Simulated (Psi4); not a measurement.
# MP2/def2-SVP (density fitting for correlation, ints tolerance 1e-06, sweep point 3) run of AlBNH4F (SMILES [NH2][AlH][BH]F)

What is the vertical electron affinity of AlBNH4F at MP2/def2-SVP (density fitting for correlation, ints tolerance 1e-06, sweep point 3)? 

Program for the calculation: Psi4 1.11.

4 further runs of the same task are left out: 4 set aside as unsound or not needed. Runs told in other sessions of the task aren't counted.

## Step 1: The molecule

The species is AlBNH4F (8 atoms), meant as a singlet with charge 0. SMILES: `[NH2][AlH][BH]F`. The shape is that of a PBE0-D4/def2-TZVP optimisation. This is one conformer, not always the lowest.

Bond lengths: N1–Al2 1.770 Å, Al2–B3 2.169 Å, B3–F4 1.330 Å, N1–H5 1.008 Å, N1–H6 1.008 Å, Al2–H7 1.590 Å, B3–H8 1.208 Å. Angles: N1–Al2–B3 116.8°, Al2–B3–F4 118.5°, N1–Al2–H7 116.9°, B3–Al2–H7 126.3°, Al2–N1–H5 125.6°, Al2–N1–H6 124.3°, Al2–B3–H8 127.4°, F4–B3–H8 114.1°, H5–N1–H6 110.2°.

## Step 2: A single-point energy at MP2/def2-SVP (density fitting for correlation, ints tolerance 1e-06, sweep point 3)

Contents of input.dat:

```
memory 1600 MB

molecule m {
  N     -1.034900     1.238000     0.178100
  Al     0.358400     0.247200     0.637000
  B      0.824000    -1.438600    -0.645900
  F      0.022100    -1.693000    -1.675500
  H     -1.365500     2.050100     0.674400
  H     -1.614500     1.063500    -0.627700
  H      1.149400     0.679500     1.946200
  H      1.753200    -2.203800    -0.542400
  symmetry c1
}

set {
  basis def2-SVP
  reference rhf
  puream true
  scf_type direct
  num_frozen_docc 8
  ints_tolerance 1e-06
  maxiter 60
}

E, wfn = energy('mp2', return_wfn=True)
print_variables()
```

Command:

```sh
psi4 input.dat output.dat -n 1
```

output.dat:

```text
[...]
  Running in c1 symmetry.
[...]
  Nuclear repulsion =  128.701780416363988
[...]
  Multiplicity = 1
[...]
  Nalpha       = 19
  Nbeta        = 19
[...]
    Number of basis functions: 80
[...]
   @DF-RHF iter   1:  -422.54137864418044   -1.19116e+00   6.27884e-03 DIIS/ADIIS
[...]
   @RHF iter  16:  -422.65750018191085   -4.14957e-12   9.96324e-09 DIIS
[...]
    Orbital Energies [Eh]
    ---------------------
    Doubly Occupied:
       1A    -58.426006     2A    -26.288119     3A    -15.524620
       4A     -7.657802     5A     -4.864404     6A     -3.183239
       7A     -3.180828     8A     -3.179898     9A     -1.580737
      10A     -1.088152    11A     -0.774641    12A     -0.693291
      13A     -0.664039    14A     -0.634731    15A     -0.602929
      16A     -0.564222    17A     -0.460978    18A     -0.398037
      19A     -0.374673
[...]
  @RHF Final Energy:  -422.65750018191085
   => Energetics <=
    Nuclear Repulsion Energy =            128.7017804163639880
    One-Electron Energy =                -842.4358691220799074
    Two-Electron Energy =                 291.0765885238051283
    Total Energy =                       -422.6575001819108479
[...]
 Multipole Moments:
 ------------------------------------------------------------------------------------
     Multipole            Electronic (a.u.)      Nuclear  (a.u.)        Total (a.u.)
 ------------------------------------------------------------------------------------
 L = 1.  Multiply by 2.5417464519 to convert [e a0] to [Debye]
 Dipole X            :          1.0797187           -1.2650672           -0.1853485
 Dipole Y            :         -4.2034449            4.5014775            0.2980326
 Dipole Z            :         -3.0918401            3.1839499            0.0921098
 Magnitude           :                                                    0.3628522
[...]
```

Wall time 4.8 s (1 thread of Intel Xeon Platinum 8259CL at 2.50GHz (Skylake/Cascade Lake), shared host); peak memory 0.21 GiB.

## Step 3: The doublet anion, same level

Contents of albfh4n.dat:

```
memory 1600 mb

molecule {
  -1 2
  N     -1.034900     1.238000     0.178100
  Al     0.358400     0.247200     0.637000
  B      0.824000    -1.438600    -0.645900
  F      0.022100    -1.693000    -1.675500
  H     -1.365500     2.050100     0.674400
  H     -1.614500     1.063500    -0.627700
  H      1.149400     0.679500     1.946200
  H      1.753200    -2.203800    -0.542400
  symmetry c1
}

set {
  basis def2-SVP
  reference uhf
  puream true
  scf_type direct
  num_frozen_docc 8
  ints_tolerance 1e-06
  maxiter 100
}

energy('mp2')
```

Command:

```sh
psi4 -i albfh4n.dat -o albfh4n.out -n 1
```

albfh4n.out:

```text
[...]
  Running in c1 symmetry.
[...]
  Nuclear repulsion =  128.701780416363988
[...]
  Multiplicity = 2
[...]
  Nalpha       = 20
  Nbeta        = 19
[...]
    Number of basis functions: 80
[...]
   @DF-UHF iter   1:  -422.47743649482823   -1.12721e+00   6.86132e-03 ADIIS/DIIS
[...]
   @UHF iter  21:  -422.63057899518446   -2.84217e-12   7.76051e-09 DIIS
[...]
   @S^2 Observed:                7.602808207E-01
[...]
    Orbital Energies [Eh]
    ---------------------
    Alpha Occupied:
       1A    -58.201972     2A    -26.063008     3A    -15.335629
       4A     -7.417646     5A     -4.639757     6A     -2.960317
       7A     -2.956958     8A     -2.955105     9A     -1.364307
      10A     -0.909251    11A     -0.560370    12A     -0.475203
      13A     -0.468427    14A     -0.454579    15A     -0.406831
      16A     -0.353468    17A     -0.268937    18A     -0.231929
      19A     -0.147772    20A      0.007470
    Alpha Virtual:
      21A      0.296854    22A      0.308960    23A      0.336373
      24A      0.387416    25A      0.398523    26A      0.421889
[...]
  @UHF Final Energy:  -422.63057899518446
   => Energetics <=
    Nuclear Repulsion Energy =            128.7017804163639880
    One-Electron Energy =                -850.4564040079059168
    Two-Electron Energy =                 299.1240445963575212
    Total Energy =                       -422.6305789951844645
  UHF NO Occupations:
  HONO-2 :   18  A 1.9995164
  HONO-1 :   19  A 1.9958172
  HONO-0 :   20  A 1.0000000
  LUNO+0 :   21  A 0.0041828
  LUNO+1 :   22  A 0.0004836
[...]
 Multipole Moments:
 ------------------------------------------------------------------------------------
     Multipole            Electronic (a.u.)      Nuclear  (a.u.)        Total (a.u.)
 ------------------------------------------------------------------------------------
 L = 1.  Multiply by 2.5417464519 to convert [e a0] to [Debye]
 Dipole X            :          0.1490228           -1.2650672           -1.1160444
 Dipole Y            :         -3.7850735            4.5014775            0.7164040
 Dipole Z            :         -3.6048881            3.1839499           -0.4209383
 Magnitude           :                                                    1.3913946
[...]
```

It took 5.7 s on 1 thread of Intel Xeon Platinum 8259CL at 2.50GHz (Skylake/Cascade Lake), shared host; peak memory 0.21 GiB.

## Step 4: Summary of results

Level: MP2/def2-SVP (density fitting for correlation, ints tolerance 1e-06, sweep point 3), 8 core orbitals frozen.

| quantity | value |
| --- | --- |
| singlet AlBNH4F: total energy | -423.15633 Eh |
| singlet AlBNH4F: HOMO energy (Hartree–Fock orbitals) | -10.20 eV |
| singlet AlBNH4F: LUMO energy (Hartree–Fock orbitals) | 1.21 eV |
| singlet AlBNH4F: HOMO–LUMO gap (Hartree–Fock orbitals) | 11.40 eV |
| singlet AlBNH4F: correlation energy (8 core orbitals frozen) | -498.8 mEh |
| doublet anion: total energy | -423.13915 Eh |
| doublet anion: HOMO energy (Hartree–Fock orbitals) (highest over α and β) | 0.20 eV |
| doublet anion: LUMO energy (Hartree–Fock orbitals) (lowest over α and β) | 7.50 eV |
| doublet anion: correlation energy (8 core orbitals frozen) | -508.6 mEh |
| doublet anion: ⟨S²⟩ of the reference determinant | 0.760 |
| vertical electron affinity (to the doublet anion) | -0.468 eV |

**Reading.** The anion lies 0.47 eV (10.8 kcal/mol) above the neutral: the electron isn't bound at this level, and such a value depends on the basis. Without diffuse functions anions come out too high. The HOMO (doublet anion) lies at positive energy, 0.20 eV: the electron is unbound at this level or held by a compact basis; values depend on the basis.
